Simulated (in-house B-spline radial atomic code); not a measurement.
**Sg⁵³⁺: ionisation energy by several methods**

How far do functionals differ on the ionisation energy of Sg⁵³⁺? Each run solves Sg⁵³⁺ and then the next ion ([Kr] 4d10 4f6).

Program: in-house B-spline radial atomic code version 1. Level of theory: scalar-relativistic (X2C), several functionals, spin-polarised; spherical all-electron atom at the radial basis limit. These are calculated values, not measurements, unless marked.

## (1) Starting point

* element: seaborgium (Z = 106)
* charge: +53
* electrons: 53
* configuration: [Kr] 4d10 4f7
* nucleus: Fermi, rms radius 5.967 fm

The outer shells:

[Kr] 4d10 4f7
```
[Kr] core
4d [↑↓][↑↓][↑↓][↑↓][↑↓]
4f [↑ ][↑ ][↑ ][↑ ][↑ ][↑ ][↑ ]
```

Where spins are not typed, each open shell is filled with up spins first.

The configuration is taken from the isoelectronic series, and need not be the lowest at this charge.

## (2) Hartree-Fock

Settings, as recorded:

```ini
Z = 106
electrons = 53.0
configuration = [Kr] 4d10 4f7
hamiltonian = x2c
method = hf
spin_polarised = True
nucleus = fermi
rms_radius = 5.966643181944908
mass_number = 269
atomic_mass = 269.128495
speed_of_light = 137.035999084
```

Main fields of the result record, rounded:

```text
{
  "status": "converged",
  "scf [iteration, energy, orbital gradient]": [
    [1, -38460.9203723, 8.55],
    [2, -38618.3550123, 1.56],
    [3, -38624.2110949, 0.642],
    [4, -38625.1401913, 0.265],
    [5, -38625.306261, 0.0519],
    [6, -38625.3138601, 0.000925],
    [7, -38625.3138616, 6.12e-05],
    [8, -38625.3138616, 2.23e-06],
    [9, -38625.3138616, 1.53e-08]
  ],
  "energy [hartree]": {"total": -38625.3138616, "kinetic": 52718.1078608, "nuclear": -99495.8780379, "coulomb": 8680.4148658, "exact_exchange": -527.95855029},
  "orbitals [hartree, bohr; first row names the columns]": [
    ["name", "occ", "eps", "<r>", "<r^2>", "<1/r>", "r_max"],
    ["1s up", 1.0, -6189.5415, 0.009835, 0.00014482, 198.78, 0.0049357],
    ["1s down", 1.0, -6189.5446, 0.009835, 0.00014482, 198.78, 0.0049357],
    ["2s up", 1.0, -1307.2798, 0.044344, 0.0024105, 48.942, 0.037833],
    ["2s down", 1.0, -1307.2392, 0.04434, 0.00241, 48.946, 0.037832],
    ["2p up", 3.0, -1052.9487, 0.043522, 0.0023492, 30.273, 0.033169],
    ["2p down", 3.0, -1052.8992, 0.043515, 0.0023483, 30.276, 0.033167],
    ["3s up", 1.0, -414.75371, 0.11699, 0.015842, 16.733, 0.10931],
    ["3s down", 1.0, -413.87589, 0.11679, 0.015788, 16.77, 0.10922],
    ["3p up", 3.0, -345.23092, 0.12377, 0.017914, 11.911, 0.11479],
    ["3p down", 3.0, -344.13167, 0.12347, 0.017825, 11.942, 0.11463],
    ["3d up", 5.0, -292.68983, 0.11506, 0.015447, 10.394, 0.095285],
    ["3d down", 5.0, -291.4588, 0.11456, 0.0153, 10.431, 0.095032],
    ["4s up", 1.0, -175.36337, 0.2448, 0.067756, 7.2045, 0.23868],
    ["4s down", 1.0, -174.04873, 0.24523, 0.067966, 7.1725, 0.2387],
    ["4p up", 3.0, -151.25128, 0.26389, 0.079144, 5.6007, 0.25783],
    ["4p down", 3.0, -149.9677, 0.2647, 0.079579, 5.5667, 0.258],
    ["4d up", 5.0, -130.66263, 0.26855, 0.082698, 4.9751, 0.25866],
    ["4d down", 5.0, -129.04613, 0.27003, 0.083505, 4.9299, 0.25905],
    ["4f up", 7.0, -113.23362, 0.24933, 0.07056, 4.6256, 0.21377]
  ],
  "sum_r [bohr^k]": {"-1": 1016.068, "1": 9.007093, "2": 2.248607},
  "specific_mass_shift [hartree m_e]": -16645.65,
  "radius_at_0.001 [bohr]": 0.8105,
  "radius_enclosing [bohr]": {"0.5": 0.1456, "0.9": 0.3274, "0.99": 0.4652},
  "slater [hartree]": {
    "F0(4d up,4d up)": 3.3407,
    "F2(4d up,4d up)": 1.6902,
    "F4(4d up,4d up)": 1.1495,
    "F0(4d up,4d down)": 3.3313,
    "F2(4d up,4d down)": 1.6887,
    "F4(4d up,4d down)": 1.1486,
    "F0(4d up,4f up)": 3.4386,
    "F2(4d up,4f up)": 1.7039,
    "F4(4d up,4f up)": 1.1045,
    "G1(4d up,4f up)": 1.7049,
    "G3(4d up,4f up)": 1.1905,
    "G5(4d up,4f up)": 0.87895,
    "F0(4d down,4d down)": 3.3221,
    "F2(4d down,4d down)": 1.6874,
    "F4(4d down,4d down)": 1.1478,
    "F0(4d down,4f up)": 3.429,
    "F2(4d down,4f up)": 1.7023,
    "F4(4d down,4f up)": 1.1038,
    "F0(4f up,4f up)": 3.6257,
    "F2(4f up,4f up)": 1.9473,
    "F4(4f up,4f up)": 1.278,
    "F6(4f up,4f up)": 0.93753
  },
  "ionisation_energy [hartree]": 113.118605
}
```

It took 0.4 s on 1 thread, shared host.

The run also solves the next ion with the same method; the record keeps the difference, ionisation_energy. radius_at_0.001 is where the density falls to 0.001 electrons per bohr³.

Radial density 4πr²n(r) and radial functions P(r) = rR(r):

| r (bohr) | 4πr²n | 4d down | 4f up |
| --- | --- | --- | --- |
| 0.000964 | 81.09 | 0.0002 | 0.0000 |
| 0.00139 | 107.5 | 0.0004 | 0.0000 |
| 0.00199 | 136.0 | 0.0010 | 0.0000 |
| 0.00286 | 162.9 | 0.0024 | 0.0000 |
| 0.00411 | 180.1 | 0.0059 | 0.0000 |
| 0.00591 | 179.1 | 0.0144 | 0.0002 |
| 0.00849 | 159.4 | 0.0349 | 0.0006 |
| 0.0122 | 138.8 | 0.0823 | 0.0022 |
| 0.0175 | 150.0 | 0.1852 | 0.0076 |
| 0.0252 | 197.3 | 0.3910 | 0.0254 |
| 0.0362 | 216.0 | 0.7363 | 0.0788 |
| 0.0520 | 176.5 | 1.1687 | 0.2227 |
| 0.0747 | 184.4 | 1.3903 | 0.5511 |
| 0.107 | 202.3 | 0.8662 | 1.1322 |
| 0.154 | 125.0 | -0.6178 | 1.8409 |
| 0.222 | 127.3 | -2.0305 | 2.1530 |
| 0.319 | 84.46 | -1.9203 | 1.6144 |
| 0.458 | 12.25 | -0.7818 | 0.6584 |
| 0.658 | 0.2459 | -0.1133 | 0.1109 |
| 0.945 | 0.0003522 | -0.0040 | 0.0052 |

On the record's full grid the radial density has clear maxima near r = 0.0049, 0.036, 0.090, 0.22 bohr.

## (3) M06-L, a meta-GGA

The settings differ from step 2 so:

```diff
@@ -4,3 +4,3 @@
 hamiltonian = x2c
-method = hf
+method = m06l
 spin_polarised = True
```

Result record:

```text
{
  "status": "converged",
  "iterations": 11,
  "energy [hartree]": {"total": -38631.4022938, "kinetic": 52742.4575028, "nuclear": -99520.2494682, "coulomb": 8680.48158184, "xc": -534.091910304},
  "orbitals [hartree, bohr; first row names the columns]": [
    ["name", "occ", "eps", "<r>"],
    ["1s up", 1.0, -6151.408, 0.0098433],
    ["1s down", 1.0, -6151.4094, 0.0098433],
    ["2s up", 1.0, -1294.0669, 0.044357],
    ["2s down", 1.0, -1294.0411, 0.044355],
    ["2p up", 3.0, -1042.0732, 0.043525],
    ["2p down", 3.0, -1042.0446, 0.043521],
    ["3s up", 1.0, -408.4258, 0.11697],
    ["3s down", 1.0, -407.80177, 0.11683],
    ["3p up", 3.0, -339.81964, 0.12377],
    ["3p down", 3.0, -339.11292, 0.12358],
    ["3d up", 5.0, -288.11011, 0.115],
    ["3d down", 5.0, -287.53741, 0.11477],
    ["4s up", 1.0, -172.24047, 0.24435],
    ["4s down", 1.0, -171.25648, 0.24488],
    ["4p up", 3.0, -148.56018, 0.26386],
    ["4p down", 3.0, -147.6926, 0.2646],
    ["4d up", 5.0, -128.45625, 0.26869],
    ["4d down", 5.0, -127.60244, 0.26971],
    ["4f up", 7.0, -111.49761, 0.24933]
  ],
  "sum_r [bohr^k]": {"-1": 1016.391, "1": 9.006085, "2": 2.247565},
  "ionisation_energy [hartree]": 113.126531
}
```

It took 0.46 s on 1 thread, shared host.

Meta-GGA runs start from a PBE run whose iterations are not counted.

## (4) exchange-only LDA

The settings differ from step 3 so:

```diff
@@ -4,3 +4,3 @@
 hamiltonian = x2c
-method = m06l
+method = lda,
 spin_polarised = True
```

Result record:

```text
{
  "status": "converged",
  "iterations": 8,
  "energy [hartree]": {"total": -38603.497821, "kinetic": 52691.2685293, "nuclear": -99466.8350575, "coulomb": 8677.9343685, "xc": -505.865661304},
  "orbitals [hartree, bohr; first row names the columns]": [
    ["name", "occ", "eps", "<r>"],
    ["1s up", 1.0, -6141.878, 0.0098509],
    ["1s down", 1.0, -6141.8794, 0.0098509],
    ["2s up", 1.0, -1290.0995, 0.044405],
    ["2s down", 1.0, -1290.07, 0.044403],
    ["2p up", 3.0, -1039.7899, 0.043528],
    ["2p down", 3.0, -1039.7597, 0.043524],
    ["3s up", 1.0, -406.36648, 0.11715],
    ["3s down", 1.0, -405.86421, 0.11706],
    ["3p up", 3.0, -338.46676, 0.12387],
    ["3p down", 3.0, -337.91363, 0.12375],
    ["3d up", 5.0, -287.23587, 0.11496],
    ["3d down", 5.0, -286.78221, 0.11481],
    ["4s up", 1.0, -171.11254, 0.24451],
    ["4s down", 1.0, -170.39259, 0.24479],
    ["4p up", 3.0, -147.69621, 0.26438],
    ["4p down", 3.0, -147.04122, 0.26479],
    ["4d up", 5.0, -127.92257, 0.26907],
    ["4d down", 5.0, -127.27978, 0.26963],
    ["4f up", 7.0, -111.20257, 0.24931]
  ],
  "sum_r [bohr^k]": {"-1": 1015.758, "1": 9.011046, "2": 2.251459},
  "ionisation_energy [hartree]": 112.847652
}
```

Run time: 0.21 s. Hardware: 1 thread, shared host.

## (5) The ladder

| method | rung | total energy (hartree) | ΔSCF (eV) | −ε highest (eV) |
| --- | --- | --- | --- | --- |
| exchange-only LDA | LDA | -38603.4978 | 3070.74 | 3025.98 (4f up) |
| M06-L | meta-GGA | -38631.4023 | 3078.33 | 3034.00 (4f up) |
| Hartree-Fock | Hartree-Fock | -38625.3139 | 3078.11 | 3081.24 (4f up) |

What this shows: For the ionisation energy the methods span 7.59 eV, from exchange-only LDA (3070.74 eV) to M06-L (3078.33 eV), which is 0.25 % of the mean. No tabulated value is at hand. Relativistic terms that a run leaves out are large in so heavy an atom.

Members of this set that are not shown: 4 used exact exchange with fractional occupations of an open shell, which is unsound here.

What each method cost (CPU seconds, one thread, shared host; runs marked * also made radial tables):

| method | CPU time |
| --- | --- |
| exchange-only LDA* | 0.21 s |
| Hartree-Fock* | 0.4 s |
| M06-L* | 0.46 s |
